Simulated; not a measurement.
# GaF3: a trial structure relaxed, part 2 of 4

Where does this trial cell of GaF3 go when cell and atoms are let free?

DFT PBE, scalar-relativistic, plane waves, PAW. The steps go on from the part before.

## (3) Rough relaxation on the coarse mesh

Input file input.yaml:

```yaml
crystal:
  lattice:
    - [4.93549697, 0.0, 0.0]
    - [-2.46774848, 4.27426575, 0.0]
    - [0.0, 0.0, 4.80503944]
  atoms:
    - { symbol: Ga, position: [0.33333333, 0.66666667, 0.5] }
    - { symbol: Ga, position: [0.66666667, 0.33333333, 0.0] }
    - { symbol: F, position: [0.91919585, 0.45959792, 0.261798] }
    - { symbol: F, position: [0.54040208, 0.45959792, 0.261798] }
    - { symbol: F, position: [0.54040208, 0.08080415, 0.261798] }
    - { symbol: F, position: [0.91919585, 0.45959792, 0.738202] }
    - { symbol: F, position: [0.54040208, 0.45959792, 0.738202] }
    - { symbol: F, position: [0.54040208, 0.08080415, 0.738202] }
basis:
  ecutwfc: 420
kpoints:
  mp_grid: { grid: [6, 6, 4] }
hamiltonian:
  xc: pbe
scf:
  occupations: { method: gaussian, width: 0.1 }
  lower_state_search: "off"
output:
  forces: true
  stress: true
  eigenvalues: true
relax:
  adjacent_minimum: "off"
  f_tol: 0.04
  max_steps: 70
  cell: { stress_tol: 0.4 }
```

Started as:

```
$ dft run input.yaml --threads 1 --pin off --max-ram 2560MiB --backend cpu --events-out ev --progress --plain --runs-dir out
```

What it wrote:

```text
Warning: RAYON_NUM_THREADS=1 ignored (pool sized by the plan → 1); use --threads N
Engine: dft, aarch64-unknown-linux-gnu
Pseudopotentials: kind: paw
Pseudopotential: Ga, paw, valence charge 13, recommended cutoff 420 eV (normal), Ga.paw
Pseudopotential: F, paw, valence charge 7, recommended cutoff 420 eV (normal), F.paw
Functional definition: PBE
  parameter kappa = 0.804
  parameter beta = 0.06672455060314922
  exchange = pbe_x(kappa = kappa, mu = beta*pi^2/3)
  correlation = pbe_c(beta = beta)
Crystal: 8 atoms, lattice volume = 101.365 Å³
Basis set: ecut = 420 eV, 1991 PW (Γ), exchange–correlation on 72×72×72 points (8 copies of the dense FFT grid, shifted against one another)
Bands: 42, of which v1, the nominal top of the filled ones, is band 34 counted from 1 (33 counted from 0)
Symmetry: 12 space group operations
Space group: P-6m2 (ITA 187), of the structure as read, at distance tolerance 4.7e-5 Å
k-points: 21 of 144 (time reversal used)
Non-local potential: Ga, projectors of the file, l = 0: 2, l = 1: 2, l = 2: 3, l = 3: 1
Non-local potential: F, projectors of the file, l = 0: 2, l = 1: 2, l = 2: 1
PAW form: soft (Blöchl's): semilocal exchange-correlation on the pseudo side does not see the compensation charge
PAW one-centre angular grid: Ga, 590 points (default); XC on 64 Gauss nodes
PAW one-centre angular grid: F, 110 points (default); XC on 64 Gauss nodes
Initial density: superposition of atomic densities (neutral atoms: chi_scale 0, normalization atom), corrected by the library's trained network
Initial wavefunctions: pseudopotential atomic-orbital guess
Functional: x = pbe(κ = 0.804, μ = 0.2195149727645171), c = pbe(β = 0.06672455060314922)
SCF iter   1: F=—  HF=-12407.019935 eV  |F-HF|=—  |Δ(HF+E_count)|=         —  Δρ=8.19e-3  dr2=5.44e-2  ethr=1.77e-3  ⟨swp⟩=5.2  Hψ=3360  notcnv=0  defer=7
preconditioner: auto → Resta (q_TF=auto, 2.553 Å⁻¹)  ε∞=3.7  [insulator: Δε(μ)=1.613 eV  Ē_g=18.574 eV  σ=0.100 eV  W_gap=1.00  n_scr=26 (ndim 8)  ℏωp=30.4 eV  f_vac=0.295  D(μ)=0.00/eV (n_scr^D=0)  ε∞_Penn≈3.7]
SCF iter   2: F=—  HF=-12407.012446 eV  |F-HF|=—  |Δ(HF+E_count)|=   7.49e-3  Δρ=3.95e-3  dr2=9.71e-3  ethr=8.01e-5  ⟨swp⟩=2.4  Hψ=1766  notcnv=0  defer=52
SCF iter   3: F=—  HF=-12407.012610 eV  |F-HF|=—  |Δ(HF+E_count)|=   1.64e-4  Δρ=1.28e-3  dr2=2.03e-3  ethr=1.43e-5  ⟨swp⟩=2.1  Hψ=1397  notcnv=0  defer=52
SCF iter   4: F=—  HF=-12407.012748 eV  |F-HF|=—  |Δ(HF+E_count)|=   1.38e-4  Δρ=3.69e-4  dr2=1.86e-4  ethr=2.99e-6  ⟨swp⟩=2.0  Hψ=1368  notcnv=0  defer=52
SCF iter   5: F=—  HF=-12407.012842 eV  |F-HF|=—  |Δ(HF+E_count)|=   9.40e-5  Δρ=1.66e-4  dr2=2.94e-5  ethr=2.74e-7  ⟨swp⟩=2.0  Hψ=1292  notcnv=0  defer=52
SCF iter   6: F=—  HF=-12407.012508 eV  |F-HF|=—  |Δ(HF+E_count)|=   3.33e-4  Δρ=6.59e-5  dr2=5.53e-6  ethr=4.33e-8  ⟨swp⟩=2.0  Hψ=1405  notcnv=0  defer=52
SCF iter   7: F=—  HF=-12407.012510 eV  |F-HF|=—  |Δ(HF+E_count)|=   2.26e-6  Δρ=1.76e-5  dr2=3.26e-7  ethr=8.13e-9  ⟨swp⟩=2.2  Hψ=1382  notcnv=0  defer=52
SCF iter   8: F=—  HF=-12407.012510 eV  |F-HF|=—  |Δ(HF+E_count)|=  1.09e-10  Δρ=1.09e-5  dr2=1.03e-7  ethr=1.47e-10  ⟨swp⟩=10.0  Hψ=4052  notcnv=0
SCF iter   9: F=-12407.012510 eV  HF=-12407.012510 eV  |F-HF|=2.62e-9  |Δ(HF+E_count)|=   3.32e-8  Δρ=3.66e-6  dr2=1.42e-8  ethr=1.47e-10  ⟨swp⟩=5.0  Hψ=3454  notcnv=0
SCF 1 converged in 9 iterations: F = -12407.012510 eV  dr2 = 1.42e-8
relax step   1: F+E_penalty+E_count = -12407.01251045 eV  Δ(F+E_penalty+E_count) = +0.000e0 eV  max|allowed force component| = 1.333e1 eV/Å  Δτ_max = 0.0000 Å  P = +52.873 GPa  Ω = 101.365 Å³  (9 SCF iters, dr2 threshold 1.00e-7 eV, accepted)
Crystal: 8 atoms, lattice volume = 103.841 Å³
Basis set: ecut = 420 eV, 2051 PW (Γ), exchange–correlation on 72×72×72 points (8 copies of the dense FFT grid, shifted against one another)
Initial density: handed on by an earlier stage of this run
Initial wavefunctions: those handed on with the density
iter 1 solved again at ethr=2.86e-4 eV; its pass at ethr=3.10e-3 eV (dr2=1.94e-1 eV) is discarded
SCF iter   1: F=—  HF=-12415.040274 eV  |F-HF|=—  |Δ(HF+E_count)|=         —  Δρ=3.18e-2  dr2=1.95e-1  ethr=2.86e-4  ⟨swp⟩=1.5  Hψ=4549  notcnv=0
preconditioner: auto → Resta (q_TF=auto, 2.542 Å⁻¹)  ε∞=3.6  [insulator: Δε(μ)=2.637 eV  Ē_g=18.751 eV  σ=0.100 eV  W_gap=1.00  n_scr=22 (ndim 8)  ℏωp=30.0 eV  f_vac=0.284  D(μ)=0.00/eV (n_scr^D=0)  ε∞_Penn≈3.6]
SCF iter   2: F=—  HF=-12415.044375 eV  |F-HF|=—  |Δ(HF+E_count)|=   4.10e-3  Δρ=1.64e-2  dr2=6.12e-2  ethr=2.86e-4  ⟨swp⟩=2.0  Hψ=1532  notcnv=0
SCF iter   3: F=—  HF=-12415.056432 eV  |F-HF|=—  |Δ(HF+E_count)|=   1.21e-2  Δρ=3.16e-3  dr2=6.66e-3  ethr=9.00e-5  ⟨swp⟩=2.0  Hψ=1525  notcnv=0
SCF iter   4: F=—  HF=-12415.053252 eV  |F-HF|=—  |Δ(HF+E_count)|=   3.18e-3  Δρ=9.69e-4  dr2=7.83e-4  ethr=9.79e-6  ⟨swp⟩=2.0  Hψ=1369  notcnv=0
SCF iter   5: F=—  HF=-12415.053213 eV  |F-HF|=—  |Δ(HF+E_count)|=   3.91e-5  Δρ=2.86e-4  dr2=5.43e-5  ethr=1.15e-6  ⟨swp⟩=2.0  Hψ=1604  notcnv=0
SCF iter   6: F=—  HF=-12415.053230 eV  |F-HF|=—  |Δ(HF+E_count)|=   1.78e-5  Δρ=1.22e-4  dr2=9.73e-6  ethr=7.98e-8  ⟨swp⟩=2.0  Hψ=1580  notcnv=0
SCF iter   7: F=—  HF=-12415.053232 eV  |F-HF|=—  |Δ(HF+E_count)|=   1.84e-6  Δρ=3.26e-5  dr2=8.15e-7  ethr=1.43e-8  ⟨swp⟩=2.0  Hψ=1426  notcnv=0
SCF iter   8: F=-12415.053233 eV  HF=-12415.053233 eV  |F-HF|=9.67e-8  |Δ(HF+E_count)|=   9.01e-7  Δρ=1.11e-5  dr2=1.09e-7  ethr=1.18e-9  ⟨swp⟩=5.6  Hψ=3716  notcnv=0
SCF 2 converged in 8 iterations: F = -12415.053233 eV  dr2 = 1.09e-7
relax step   2: F+E_penalty+E_count = -12415.05323304 eV  Δ(F+E_penalty+E_count) = -8.041e0 eV  max|allowed force component| = 5.955e0 eV/Å  Δτ_max = 0.1527 Å  P = +20.037 GPa  Ω = 103.841 Å³  energy of the carried Pulay correction = -1.188e-2 eV  (8 SCF iters, dr2 threshold 8.00e-7 eV, accepted)
Crystal: 8 atoms, lattice volume = 106.025 Å³
Basis set: ecut = 420 eV, 2111 PW (Γ), exchange–correlation on 72×72×72 points (8 copies of the dense FFT grid, shifted against one another)
iter 1 solved again at ethr=1.53e-4 eV; its pass at ethr=3.10e-3 eV (dr2=1.04e-1 eV) is discarded
SCF iter   1: F=—  HF=-12417.855287 eV  |F-HF|=—  |Δ(HF+E_count)|=         —  Δρ=2.83e-2  dr2=1.05e-1  ethr=1.53e-4  ⟨swp⟩=2.0  Hψ=3987  notcnv=0
preconditioner: auto → Resta (q_TF=auto, 2.534 Å⁻¹)  ε∞=3.5  [insulator: Δε(μ)=3.220 eV  Ē_g=18.966 eV  σ=0.100 eV  W_gap=1.00  n_scr=26 (ndim 8)  ℏωp=29.7 eV  f_vac=0.283  D(μ)=0.00/eV (n_scr^D=0)  ε∞_Penn≈3.5]
SCF iter   2: F=—  HF=-12417.857554 eV  |F-HF|=—  |Δ(HF+E_count)|=   2.27e-3  Δρ=1.41e-2  dr2=2.51e-2  ethr=1.53e-4  ⟨swp⟩=2.0  Hψ=1479  notcnv=0
SCF iter   3: F=—  HF=-12417.864253 eV  |F-HF|=—  |Δ(HF+E_count)|=   6.70e-3  Δρ=2.27e-3  dr2=1.90e-3  ethr=3.69e-5  ⟨swp⟩=2.0  Hψ=1508  notcnv=0
SCF iter   4: F=—  HF=-12417.863217 eV  |F-HF|=—  |Δ(HF+E_count)|=   1.04e-3  Δρ=5.41e-4  dr2=2.71e-4  ethr=2.79e-6  ⟨swp⟩=2.0  Hψ=1340  notcnv=0
SCF iter   5: F=—  HF=-12417.863001 eV  |F-HF|=—  |Δ(HF+E_count)|=   2.17e-4  Δρ=1.06e-4  dr2=1.31e-5  ethr=3.99e-7  ⟨swp⟩=3.0  Hψ=1830  notcnv=0
SCF iter   6: F=—  HF=-12417.862997 eV  |F-HF|=—  |Δ(HF+E_count)|=   4.21e-6  Δρ=4.21e-5  dr2=1.76e-6  ethr=1.93e-8  ⟨swp⟩=2.0  Hψ=1300  notcnv=0
SCF iter   7: F=-12417.862994 eV  HF=-12417.862994 eV  |F-HF|=6.03e-7  |Δ(HF+E_count)|=   2.24e-6  Δρ=1.45e-5  dr2=2.64e-7  ethr=1.18e-9  ⟨swp⟩=7.4  Hψ=4030  notcnv=0
SCF 3 converged in 7 iterations: F = -12417.862994 eV  dr2 = 2.64e-7
relax step   3: F+E_penalty+E_count = -12417.86299387 eV  Δ(F+E_penalty+E_count) = -2.810e0 eV  max|allowed force component| = 2.062e0 eV/Å  Δτ_max = 0.1032 Å  P = +9.101 GPa  Ω = 106.025 Å³  energy of the carried Pulay correction = -2.212e-2 eV  (7 SCF iters, dr2 threshold 8.00e-7 eV, accepted)
[... 12 lines left out ...]
relax step   4: F+E_penalty+E_count = -12418.41254382 eV  Δ(F+E_penalty+E_count) = -5.495e-1 eV  max|allowed force component| = 8.870e-1 eV/Å  Δτ_max = 0.0526 Å  P = -0.072 GPa  Ω = 112.388 Å³  energy of the carried Pulay correction = -5.078e-2 eV  (7 SCF iters, dr2 threshold 8.00e-7 eV, accepted)
[... 11 lines left out ...]
relax step   5: F+E_penalty+E_count = -12418.54686798 eV  Δ(F+E_penalty+E_count) = -1.343e-1 eV  max|allowed force component| = 1.526e-2 eV/Å  Δτ_max = 0.0540 Å  P = +0.067 GPa  Ω = 112.067 Å³  energy of the carried Pulay correction = -4.937e-2 eV  (6 SCF iters, dr2 threshold 8.00e-7 eV, accepted)
[... 11 lines left out ...]
relax step   6: F+E_penalty+E_count = -12418.64044420 eV  Δ(F+E_penalty+E_count) = -9.358e-2 eV  max|allowed force component| = 1.529e-2 eV/Å  Δτ_max = 0.0000 Å  P = +1.546 GPa  Ω = 112.067 Å³  stress off target by 1.68e0 GPa  SCF on the basis re-selected at this cell (its energy is not comparable with the rows above)  (7 SCF iters)
[... 12 lines left out ...]
relax step   7: F+E_penalty+E_count = -12418.64188897 eV  Δ(F+E_penalty+E_count) = -1.445e-3 eV  max|allowed force component| = 1.712e-3 eV/Å  Δτ_max = 0.0009 Å  P = +0.162 GPa  Ω = 113.616 Å³  energy of the carried Pulay correction = -7.257e-3 eV  (6 SCF iters, dr2 threshold 8.00e-7 eV, accepted)
iter 1 solved again at ethr=7.73e-8 eV; its pass at ethr=3.10e-3 eV (dr2=5.25e-5 eV) is discarded
SCF iter   1: F=—  HF=-12418.648131 eV  |F-HF|=—  |Δ(HF+E_count)|=         —  Δρ=3.08e-4  dr2=7.87e-6  ethr=7.73e-8  ⟨swp⟩=3.0  Hψ=5580  notcnv=0
preconditioner: auto → Resta (q_TF=auto, 2.505 Å⁻¹)  ε∞=3.4  [insulator: Δε(μ)=2.710 eV  Ē_g=18.656 eV  σ=0.100 eV  W_gap=1.00  n_scr=26 (ndim 8)  ℏωp=28.7 eV  f_vac=0.295  D(μ)=0.00/eV (n_scr^D=0)  ε∞_Penn≈3.4]
SCF iter   2: F=—  HF=-12418.649493 eV  |F-HF|=—  |Δ(HF+E_count)|=   1.36e-3  Δρ=1.48e-4  dr2=1.83e-6  ethr=1.16e-8  ⟨swp⟩=2.6  Hψ=1708  notcnv=0
SCF iter   3: F=—  HF=-12418.650097 eV  |F-HF|=—  |Δ(HF+E_count)|=   6.03e-4  Δρ=3.88e-5  dr2=1.47e-7  ethr=2.69e-9  ⟨swp⟩=3.0  Hψ=1764  notcnv=0
SCF iter   4: F=-12418.650153 eV  HF=-12418.650153 eV  |F-HF|=1.14e-7  |Δ(HF+E_count)|=   5.61e-5  Δρ=3.39e-6  dr2=3.98e-9  ethr=7.53e-12  ⟨swp⟩=4.8  Hψ=4074  notcnv=0
SCF 8 converged in 4 iterations: F = -12418.650153 eV  dr2 = 3.98e-9
relax step   8: F+E_penalty+E_count = -12418.65015285 eV  Δ(F+E_penalty+E_count) = -8.264e-3 eV  max|allowed force component| = 1.715e-3 eV/Å  Δτ_max = 0.0000 Å  P = +0.201 GPa  Ω = 113.616 Å³  stress off target by 2.13e-1 GPa  SCF on the basis re-selected at this cell (its energy is not comparable with the rows above)  (4 SCF iters)
basis re-selected at this cell: Δ(F+E_penalty+E_count) = -8.264e-3 eV, ΔP = +0.040 GPa vs the last step (what re-selecting the basis moved, of the pressure what is left beyond the Pulay correction that the steps carried, after the strain that the cell walked since its last selection, with what the two solves' SCF thresholds leave and, on support functions, any second-order correction that the steps lacked; it is no measure of the basis error at this ecutwfc). This SCF's stress stands 2.13e-1 GPa from its target on what of the cell is left free (relax.cell.stress_tol is 4.00e-1 GPa) and its largest allowed force component is 1.71e-3 eV/Å (relax.f_tol is 4.00e-2 eV/Å): within both
SCF converged after 4 iterations
Free energy (F): -12418.650153 eV
Harris-Foulkes:  -12418.650153 eV  (|F-HF|=1.14e-7)
Internal energy: -12418.650153 eV  (E = F + TS)
E sigma→0 (E₀):  -12418.650153 eV
Fermi energy:    2.201837 eV
--- Per-component energies (eV) ---
  E_band       = -529.078186
  E_kinetic    = 1467.754407
  E_local      = -9293.432484  (includes V_loc(G=0)·N_el)
  E_nonlocal   = 1315.585146
  E_hartree    = 3985.216442
  E_xc         = -607.054386
  E_vxc        = -718.031588  (∫ρ·V_xc dr)
  E_paw        = -5211.963627  (= ΣΔE_a)
  E_vpaw       = -1271.396756  (= ΣTr[D̂ρ^β])
  E_aug_tail   = 0.012468  (compensation charges beyond the density's cutoff)
  E_ewald      = -4074.768120
  E_smearing   = -0.000000  (= −TS)
  E_closure    = 0.000000  (closes the sum)
  Σ components = -12418.650153   (vs F -12418.650153, Δ=0.00e0)
--- Forces (eV/Å), atoms counted from 1 ---
  atom   1  Ga     0.00000000    -0.00000000     0.00000000
  atom   2  Ga    -0.00000000     0.00000000    -0.00000000
  atom   3  F      0.00085462     0.00049342     0.00171469
  atom   4  F     -0.00085462     0.00049342     0.00171469
  atom   5  F     -0.00000000    -0.00098683     0.00171469
  atom   6  F      0.00085462     0.00049342    -0.00171469
  atom   7  F     -0.00085462     0.00049342    -0.00171469
  atom   8  F     -0.00000000    -0.00098683    -0.00171469
  max |Σ_I F_I| component: 9.26e-18 eV/Å
--- Stress (GPa, compression-positive) ---
        0.212582      -0.000000       0.000000
       -0.000000       0.212582       0.000000
        0.000000       0.000000       0.179066
  P = ⅓ Tr σ = 0.2014 GPa (2.014 kbar)
--- Band table (eV; the first three rows and the last of 21) ---
  k-point 0: bands = ["-20.9657", "-20.1134", "-20.1134", "-20.1041", "-19.6030", "-19.6030", "-11.8785", "-11.8785", "-11.7753", "-11.7753", "-11.6101", "-11.5091", "-11.5014", "-11.5014", "-11.2152", "-11.2152", "-7.0454", "-4.1951", "-3.7578", "-3.7578", "-2.4993", "-1.7601", "-1.7601", "-1.2137", "-1.2137", "-0.3585", "-0.3585", "-0.1319", "-0.1319", "-0.0937", "0.1020", "0.3138", "0.8441", "0.8441", "3.5565", "9.6961", "10.3119", "10.5295", "10.5295", "12.1883", "13.6355", "13.6355"]
  k-point 1: bands = ["-20.8513", "-20.2438", "-20.0426", "-20.0426", "-19.6819", "-19.6819", "-11.8420", "-11.8420", "-11.7705", "-11.7705", "-11.5935", "-11.5221", "-11.4919", "-11.4919", "-11.2910", "-11.2910", "-6.6597", "-4.6610", "-3.3531", "-3.3531", "-2.2482", "-1.5942", "-1.5942", "-1.5170", "-1.5170", "-0.6076", "-0.6076", "-0.5345", "-0.0500", "-0.0500", "-0.0366", "0.2514", "0.5758", "0.5758", "4.5394", "8.6980", "10.1224", "11.1159", "11.1159", "12.9907", "13.3365", "13.3365"]
  k-point 2: bands = ["-20.5603", "-20.5599", "-19.8664", "-19.8664", "-19.8661", "-19.8661", "-11.7827", "-11.7827", "-11.7827", "-11.7827", "-11.5565", "-11.5556", "-11.4272", "-11.4272", "-11.4271", "-11.4271", "-5.6984", "-5.6980", "-2.3917", "-2.3917", "-2.3910", "-2.3910", "-1.5337", "-1.5332", "-1.1510", "-1.1510", "-1.1506", "-1.1506", "0.1054", "0.1055", "0.1892", "0.1892", "0.1895", "0.1895", "6.4994", "6.5010", "11.3350", "11.3355", "12.3574", "12.3574", "12.3592", "12.3592"]
  k-point 20: bands = ["-20.2989", "-20.2985", "-20.1515", "-20.1512", "-19.8709", "-19.8706", "-11.8049", "-11.8048", "-11.6824", "-11.6819", "-11.6384", "-11.6375", "-11.5243", "-11.5238", "-11.4004", "-11.4003", "-4.4193", "-4.4188", "-3.5754", "-3.5750", "-2.2519", "-2.2512", "-1.1941", "-1.1938", "-1.1342", "-1.1337", "-0.9154", "-0.9149", "-0.5606", "-0.5604", "-0.3773", "-0.3770", "-0.0792", "-0.0787", "7.7409", "7.7432", "10.3627", "10.3638", "11.5022", "11.5034", "15.1080", "15.1086"]
--- Relaxed structure (6 steps of the walk, 6 accepted, 2 SCFs on fresh bases) ---
  F+E_penalty+E_count = -12418.65015285 eV   max|allowed force component| = 1.715e-3 eV/Å   (the final SCF, on the basis selected at the relaxed cell)
  cell:  # Å, volume = 113.6156 Å³
    - [5.160278442414097, -3.0182251087162117e-9, 0.0]
    - [-2.5801392185931893, 4.468932223240916, 0.0]
    - [0.0, 0.0, 4.9267550464984025]
  atoms:
    - { symbol: Ga, position: [0.3333333333333334, 0.6666666666666667, 0.5000000000000001] }
    - { symbol: Ga, position: [0.6666666666666667, 0.3333333333333335, -1.7486988279044513e-19] }
    - { symbol: F, position: [0.999998762088268, 0.49999938104413394, 0.24998142790051922] }
    - { symbol: F, position: [0.5000006189558661, 0.49999938104413405, 0.24998142790051922] }
    - { symbol: F, position: [0.5000006189558662, 1.2379117321611614e-6, 0.24998142790051922] }
    - { symbol: F, position: [0.999998762088268, 0.49999938104413394, 0.7500185720994808] }
    - { symbol: F, position: [0.5000006189558661, 0.49999938104413405, 0.7500185720994808] }
    - { symbol: F, position: [0.5000006189558662, 1.237911732167655e-6, 0.7500185720994808] }
```

It took 81 s on 1 thread of Arm Neoverse V1, shared host; peak memory 0.37 GiB.

The steps of the relaxation:

| step | energy from step 1 (eV/cell) | largest force component (eV/Å) | pressure (GPa) | volume (Å³) |
| --- | --- | --- | --- | --- |
| 1 | 0.0000 | 13.3311 | 52.87 | 101.37 |
| 2 | -8.0407 | 5.9548 | 20.04 | 103.84 |
| 3 | -10.8505 | 2.0623 | 9.10 | 106.02 |
| 4 | -11.4000 | 0.8870 | -0.07 | 112.39 |
| 5 | -11.5344 | 0.0153 | 0.07 | 112.07 |
| 6 | -11.6279 | 0.0153 | 1.55 | 112.07 |
| 7 | -11.6294 | 0.0017 | 0.16 | 113.62 |
| 8 | -11.6376 | 0.0017 | 0.20 | 113.62 |

Step 1 is the start. Steps 6, 8 each repeat the geometry before them on a plane-wave basis chosen anew, so the energy can jump there without any move.

|  | before | after | change |
| --- | --- | --- | --- |
| a (Å) | 4.935 | 5.160 | +4.6 % |
| b (Å) | 4.935 | 5.160 | +4.6 % |
| c (Å) | 4.805 | 4.927 | +2.5 % |
| volume (Å³/atom) | 12.67 | 14.20 | +12.1 % |
| shortest distance (Å) | 1.658 | 1.933 | +16.6 % |
| space group (0.01 Å) | P-6m2 | P6_3/mmc | changed |

[end of part 2 of 4]
